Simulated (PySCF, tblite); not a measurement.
**C4H10Ge: geometry, infrared bands and NMR shifts**

What infrared bands and NMR shifts should C4H10Ge (`C[C@@H]1C[C@@H]1[GeH3]`) show?

Programs: tblite 0.8.0 and PySCF 2.14.0, with density-fitted response routines of our own. Each step states its level of theory. These are calculated values for one molecule in the gas phase, unless marked as measured. Atoms are numbered from 0 throughout.

### 1 The molecule as given

15 atoms, charge 0, multiplicity 1; geometry from: force field or distance geometry start.

Bonds of the start (Å): C0–C1 1.50, C1–C2 1.50, C2–C3 1.50, C3–Ge4 1.93, C3–C1 1.49, C0–H5 1.13, C0–H6 1.11, C0–H7 1.09, C1–H8 1.10, C2–H9 1.11, C2–H10 1.11, C3–H11 1.09, Ge4–H12 1.54, Ge4–H13 1.57, Ge4–H14 1.56.

### 2 Relaxing the molecule with GFN2-xTB

Job settings and geometry (Å):

```
{"job": {"kind": "relax", "xc": "GFN2-xTB", "basis": "xTB"}, "charge": 0, "multiplicity": 1}
C     -1.470300    -0.963700     0.052600
C     -1.021000     0.461900     0.082500
C     -0.162100     0.979800    -1.033900
C      0.390600     0.858600     0.360300
Ge     1.829800    -0.413600     0.523000
H     -2.480600    -0.997300     0.557600
H     -1.660300    -1.298400    -0.987600
H     -0.815400    -1.680600     0.552700
H     -1.770200     1.170300     0.476400
H     -0.313300     2.029600    -1.361800
H      0.119600     0.206000    -1.771700
H      0.516700     1.779800     0.937600
H      1.453100    -1.714200     1.256700
H      2.362900    -0.692900    -0.928700
H      3.016000     0.282600     1.262500
```

Command:

```
$ OMP_NUM_THREADS=1 python probes_run.py task.json out
```

One launch serves the whole session: the jobs run in the order shown.

Standard output:

```text
step      E/eV     max force
  0    -422.78502    1.831
  1    -422.90271    0.801
  2    -422.96584    0.602
  3    -422.99863    0.435
  4    -423.01376    0.336
  5    -423.02331    0.223
  6    -423.03083    0.216
  7    -423.03679    0.222
  8    -423.04266    0.221
  9    -423.04702    0.181
 10    -423.04949    0.145
 11    -423.05090    0.096
 12    -423.05230    0.126
 13    -423.05399    0.116
 14    -423.05550    0.115
 15    -423.05652    0.075
 16    -423.05732    0.087
 17    -423.05824    0.091
 18    -423.05928    0.109
 19    -423.06028    0.079
 20    -423.06120    0.082
 21    -423.06220    0.112
 22    -423.06336    0.103
 23    -423.06450    0.110
 24    -423.06540    0.079
 25    -423.06612    0.077
 26    -423.06674    0.072
 27    -423.06723    0.057
 28    -423.06755    0.043
 29    -423.06781    0.050
 30    -423.06815    0.066
 31    -423.06868    0.071
 32    -423.06939    0.087
 33    -423.07011    0.076
 34    -423.07073    0.060
 35    -423.07136    0.065
 36    -423.07212    0.083
 37    -423.07308    0.093
 38    -423.07425    0.090
 39    -423.07564    0.101
 40    -423.07722    0.127
 41    -423.07893    0.111
 42    -423.08080    0.148
 43    -423.08319    0.152
 44    -423.08652    0.211
 45    -423.09082    0.211
 46    -423.09240    0.314
 47    -423.09694    0.229
 48    -423.10221    0.146
 49    -423.10735    0.135
 50    -423.11299    0.207
 51    -423.11786    0.182
 52    -423.12323    0.236
 53    -423.12695    0.171
 54    -423.13016    0.137
 55    -423.13339    0.141
 56    -423.13867    0.156
 57    -423.14197    0.155
 58    -423.14530    0.097
 59    -423.14657    0.090
 60    -423.14747    0.098
 61    -423.14854    0.089
 62    -423.15044    0.103
 63    -423.15149    0.083
 64    -423.15234    0.068
 65    -423.15307    0.074
 66    -423.15390    0.085
 67    -423.15476    0.073
 68    -423.15559    0.069
 69    -423.15629    0.070
 70    -423.15692    0.066
 71    -423.15759    0.067
 72    -423.15836    0.069
 73    -423.15918    0.064
 74    -423.15990    0.074
 75    -423.16053    0.070
 76    -423.16116    0.080
 77    -423.16197    0.096
 78    -423.16272    0.074
 79    -423.16328    0.051
 80    -423.16364    0.059
 81    -423.16397    0.047
 82    -423.16432    0.041
 83    -423.16465    0.047
 84    -423.16488    0.047
 85    -423.16508    0.041
 86    -423.16531    0.041
 87    -423.16558    0.046
 88    -423.16588    0.040
 89    -423.16618    0.039
 90    -423.16646    0.051
 91    -423.16672    0.047
 92    -423.16693    0.032
 93    -423.16708    0.028
 94    -423.16721    0.032
 95    -423.16737    0.037
 96    -423.16765    0.042
 97    -423.16792    0.040
 98    -423.16818    0.046
 99    -423.16843    0.047
100    -423.16881    0.050
101    -423.16945    0.077
102    -423.17043    0.093
103    -423.17143    0.076
104    -423.17215    0.049
105    -423.17247    0.035
106    -423.17265    0.051
107    -423.17287    0.039
108    -423.17338    0.039
109    -423.17364    0.042
110    -423.17383    0.026
111    -423.17389    0.020
112    -423.17392    0.017
113    -423.17398    0.014
114    -423.17404    0.016
115    -423.17414    0.016
116    -423.17420    0.014
117    -423.17423    0.016
118    -423.17426    0.015
119    -423.17429    0.018
120    -423.17434    0.021
121    -423.17439    0.018
122    -423.17442    0.014
123    -423.17444    0.011
124    -423.17445    0.007
```

Step by step: (not every step is listed)

| step | energy from step 0 (eV) | largest force (eV/Å) |
| --- | --- | --- |
| 0 | 0.0000 | 1.8312 |
| 1 | -0.1177 | 0.8009 |
| 2 | -0.1808 | 0.6021 |
| 3 | -0.2136 | 0.4355 |
| 4 | -0.2287 | 0.3362 |
| 5 | -0.2383 | 0.2228 |
| 6 | -0.2458 | 0.2160 |
| 7 | -0.2518 | 0.2218 |
| 8 | -0.2576 | 0.2213 |
| 19 | -0.2753 | 0.0786 |
| 30 | -0.2831 | 0.0662 |
| 41 | -0.2939 | 0.1110 |
| 52 | -0.3382 | 0.2359 |
| 63 | -0.3665 | 0.0830 |
| 74 | -0.3749 | 0.0739 |
| 85 | -0.3801 | 0.0406 |
| 96 | -0.3826 | 0.0422 |
| 107 | -0.3879 | 0.0392 |
| 118 | -0.3892 | 0.0149 |
| 119 | -0.3893 | 0.0179 |
| 120 | -0.3893 | 0.0213 |
| 121 | -0.3894 | 0.0184 |
| 122 | -0.3894 | 0.0143 |
| 123 | -0.3894 | 0.0106 |
| 124 | -0.3894 | 0.0073 |

Close pairs (by a distance rule), those that changed most:

| bond | before (Å) | after (Å) | change (Å) |
| --- | --- | --- | --- |
| Ge4–H13 | 1.572 | 1.497 | -0.075 |
| Ge4–H14 | 1.562 | 1.495 | -0.066 |
| Ge4–H12 | 1.540 | 1.496 | -0.044 |
| C0–H5 | 1.130 | 1.089 | -0.041 |
| C2–H9 | 1.110 | 1.080 | -0.030 |
| C3–Ge4 | 1.928 | 1.952 | +0.025 |
| C2–H10 | 1.106 | 1.081 | -0.024 |
| C0–H6 | 1.109 | 1.089 | -0.020 |

The end geometry stands in the next job.

### 3 Vibrational analysis with GFN2-xTB

Job settings and geometry (Å):

```
{"job": {"kind": "ir", "xc": "GFN2-xTB", "basis": "xTB"}, "charge": 0, "multiplicity": 1}
C     -1.414028    -0.971005    -0.077264
C     -1.034315     0.484372    -0.001506
C     -0.165279     1.082043    -1.055500
C      0.375522     0.881808     0.336117
Ge     1.768937    -0.444025     0.671621
H     -1.624793    -1.362754     0.917225
H     -2.302024    -1.103010    -0.694235
H     -0.600620    -1.551442    -0.511833
H     -1.822320     1.116802     0.395235
H     -0.366479     2.087544    -1.395514
H      0.197153     0.425009    -1.834281
H      0.476583     1.785181     0.928411
H      1.367222    -1.457021     1.696561
H      2.132368    -1.188431    -0.575146
H      3.007658     0.222917     1.178198
```

Standard output:

```text
mode    cm-1     km/mol
  1     103.9      0.21
  2     139.0      0.12
  3     188.3      0.45
  4     222.8      0.28
  5     353.3      3.44
  6     395.7      2.51
  7     481.0     49.96
  8     533.6     92.37
  9     610.7     65.66
 10     786.9    425.22
 11     835.4      4.69
 12     861.6    106.63
 13     864.9     81.92
 14     871.5     55.42
 15     922.9      4.12
 16     951.2      6.78
 17    1037.7      5.23
 18    1050.6      1.38
 19    1074.1      1.09
 20    1088.6      6.97
 21    1116.3     10.64
 22    1169.5      1.43
 23    1224.9      3.01
 24    1282.5      2.79
 25    1394.3      3.02
 26    1413.1      8.23
 27    1472.7      2.91
 28    1480.0      4.89
 29    1493.9      2.71
 30    1978.4    161.35
 31    2060.7    472.20
 32    2070.5    477.61
 33    3000.5     17.20
 34    3004.7     20.65
 35    3006.9     44.72
 36    3015.4     31.75
 37    3022.6     75.65
 38    3062.0     34.87
 39    3081.0     52.86
```

Which atoms move in the most intense modes:

| cm⁻¹ | km/mol | atoms |
| --- | --- | --- |
| 534 | 92.4 | H12 37 %, H13 23 %, H14 12 % |
| 787 | 425.2 | H13 35 %, H12 31 %, H14 30 % |
| 862 | 106.6 | H13 43 %, H12 19 %, H14 16 % |
| 865 | 81.9 | H14 40 %, H12 29 %, H13 12 % |
| 1978 | 161.3 | H13 41 %, H12 32 %, H14 27 % |
| 2061 | 472.2 | H12 49 %, H13 48 % |
| 2070 | 477.6 | H14 70 %, H12 18 % |
| 3023 | 75.7 | H8 70 % |

### 4 Shielding tensors: PBE0/pcSseg-1

Settings changed since step 3:

```diff
@@ -1,2 +1,2 @@
-{"job": {"kind": "ir", "xc": "GFN2-xTB", "basis": "xTB"}, "charge": 0, "multiplicity": 1}
+{"job": {"kind": "nmr", "xc": "PBE0", "basis": "pcSseg-1"}, "charge": 0, "multiplicity": 1}
 C     -1.414028    -0.971005    -0.077264
```

With the program's defaults for keys left out, this is: GIAO PBE0/pcSseg-1 NMR shielding, non-relativistic, gas phase.

Standard output:

```text
coarse grid: 52856 points
cycle   1  E = -2234.6408075054  dE = -1.665e-01  |g| = 8.868e-01  |ddm| = 3.428e+00
cycle   2  E = -2234.6149009632  dE =  2.591e-02  |g| = 9.010e-01  |ddm| = 9.385e-01
cycle   3  E = -2234.7055355871  dE = -9.063e-02  |g| = 9.242e-02  |ddm| = 6.149e-01
cycle   4  E = -2234.7070143400  dE = -1.479e-03  |g| = 3.572e-02  |ddm| = 1.082e-01
cycle   5  E = -2234.7073094630  dE = -2.951e-04  |g| = 4.397e-03  |ddm| = 3.469e-02
cycle   6  E = -2234.7073134600  dE = -3.997e-06  |g| = 1.419e-03  |ddm| = 6.001e-03
final grid: 111592 points
cycle   7  E = -2234.7073293775  dE =  2.492e-07  |g| = 1.888e-03  |ddm| = 3.938e-03
cycle   8  E = -2234.7073286933  dE =  6.843e-07  |g| = 2.558e-03  |ddm| = 3.882e-03
cycle   9  E = -2234.7073302428  dE = -1.550e-06  |g| = 8.852e-05  |ddm| = 2.160e-03
cycle  10  E = -2234.7073302448  dE = -1.934e-09  |g| = 2.350e-05  |ddm| = 9.870e-05
cycle  11  E = -2234.7073302449  dE = -1.182e-10  |g| = 2.780e-06  |ddm| = 2.354e-05
converged SCF energy = -2234.7073302449

GIAO shielding tensors (ppm)
atom      isotropic    diamagn.    paramagn.     s11        s22        s33       span
  0 C      165.388     247.077     -81.689    147.474    162.717    185.973     38.499
  1 C      175.257     250.848     -75.591    146.237    165.538    213.996     67.759
  2 C      172.190     252.174     -79.984    144.951    163.501    208.118     63.166
  3 C      185.898     254.130     -68.231    154.108    180.036    223.550     69.442
  4 Ge    1555.122    2754.948   -1199.827   1434.756   1538.367   1692.241    257.484
  5 H       30.002      30.015      -0.013     25.540     27.440     37.026     11.486
  6 H       30.034      28.822       1.212     25.121     27.094     37.886     12.765
  7 H       31.622      31.089       0.533     26.227     32.124     36.515     10.287
  8 H       30.732      31.667      -0.935     23.405     27.716     41.077     17.672
  9 H       30.767      31.211      -0.444     24.957     26.257     41.088     16.131
 10 H       31.791      32.057      -0.266     25.757     30.190     39.425     13.668
 11 H       31.594      32.308      -0.714     23.291     28.280     43.212     19.921
 12 H       28.002      29.329      -1.327     20.791     23.725     39.492     18.701
 13 H       28.534      29.192      -0.658     21.461     24.177     39.963     18.502
 14 H       28.027      28.821      -0.795     21.416     22.400     40.263     18.846
```

It took 18 s on 1 thread of Arm Neoverse V1, shared host; peak memory 0.7 GiB.

Shifts follow as δ = σ(reference) − σ, with reference shieldings (ppm) from runs at the same level and on the same kind of geometry: 1H TMS 31.72, 13C TMS 186.9, 73Ge GeMe4 1331. The references are single molecules in the gas phase. Atoms listed in one row are averaged.

| atoms | environment | σ (ppm) | δ (ppm) |
| --- | --- | --- | --- |
| C0 | methyl carbon | 165.4 | 21.5 |
| C2 | three-membered-ring carbon | 172.2 | 14.7 |
| C1 | three-membered-ring carbon | 175.3 | 11.7 |
| C3 | three-membered-ring carbon | 185.9 | 1.0 |
| H12, H13, H14 | hydrogen on a germanium bonded to C | 28.19 | 3.53 |
| H5, H6, H7 | hydrogen on a methyl carbon | 30.55 | 1.16 |
| H8 | hydrogen on a three-membered-ring carbon | 30.73 | 0.98 |
| H9 | hydrogen on a three-membered-ring carbon | 30.77 | 0.95 |
| H11 | hydrogen on a three-membered-ring carbon | 31.59 | 0.12 |
| H10 | hydrogen on a three-membered-ring carbon | 31.79 | -0.07 |
| Ge4 | germanium bonded to C, 3 H | 1555 | -224 |

The run also stored atomic charges by several schemes (e):

| atoms | Mulliken | IAO | Hirshfeld | ESP fit |
| --- | --- | --- | --- | --- |
| C0 | -0.20 | -0.41 | -0.12 | -0.53 |
| C1 | -0.27 | -0.11 | -0.04 | 0.08 |
| C2 | -0.13 | -0.29 | -0.09 | -0.35 |
| C3 | -0.51 | -0.39 | -0.13 | -0.18 |
| Ge4 | 0.30 | 0.48 | 0.30 | 0.18 |

Mayer bond orders: C0–C1 1.05, C1–C2 0.95, C2–C3 0.92, C3–Ge4 0.88, C3–C1 0.92.

Ring of atoms C1, C2, C3: NICS(0) -44.9, NICS(1) -8.5, NICS(1)zz -22.5 ppm (means of both faces).

In rings of three or four atoms NICS is ruled by the nearby σ bonds, so it says little on aromaticity.

### 5 Outcome

| quantity | value |
| --- | --- |
| strongest single infrared mode (GFN2-xTB) | 2070 cm⁻¹, 478 km/mol |
| zero-point energy (GFN2-xTB) | 75.4 kcal/mol |
| 13C shifts against TMS (PBE0/pcSseg-1) | 21.5, 14.7, 11.7, 1.0 ppm |
| 1H shifts against TMS (PBE0/pcSseg-1, means over atoms taken as alike) | 3.53, 1.16, 0.98, 0.95, 0.12, -0.07 ppm |
| 73Ge shifts against GeMe4 (PBE0/pcSseg-1) | -224 ppm |

In words: Over 124 steps the energy fell by 0.389 eV; of the close pairs, Ge4–H13 changed most, 1.572 to 1.497 Å. All 39 modes are real, so the xTB geometry is a minimum. The strongest single mode, at 2070 cm⁻¹, moves mainly H14. GFN2-xTB is a fitted tight-binding method: band positions and strengths are rough. Its intensities can rank the bands wrongly. At PBE0/pcSseg-1: Shielding is most anisotropic at Ge4 (span 257 ppm, paramagnetic term -1200 ppm). Spin-orbit coupling is left out, which matters for shieldings and couplings at and beside the heavy atoms.
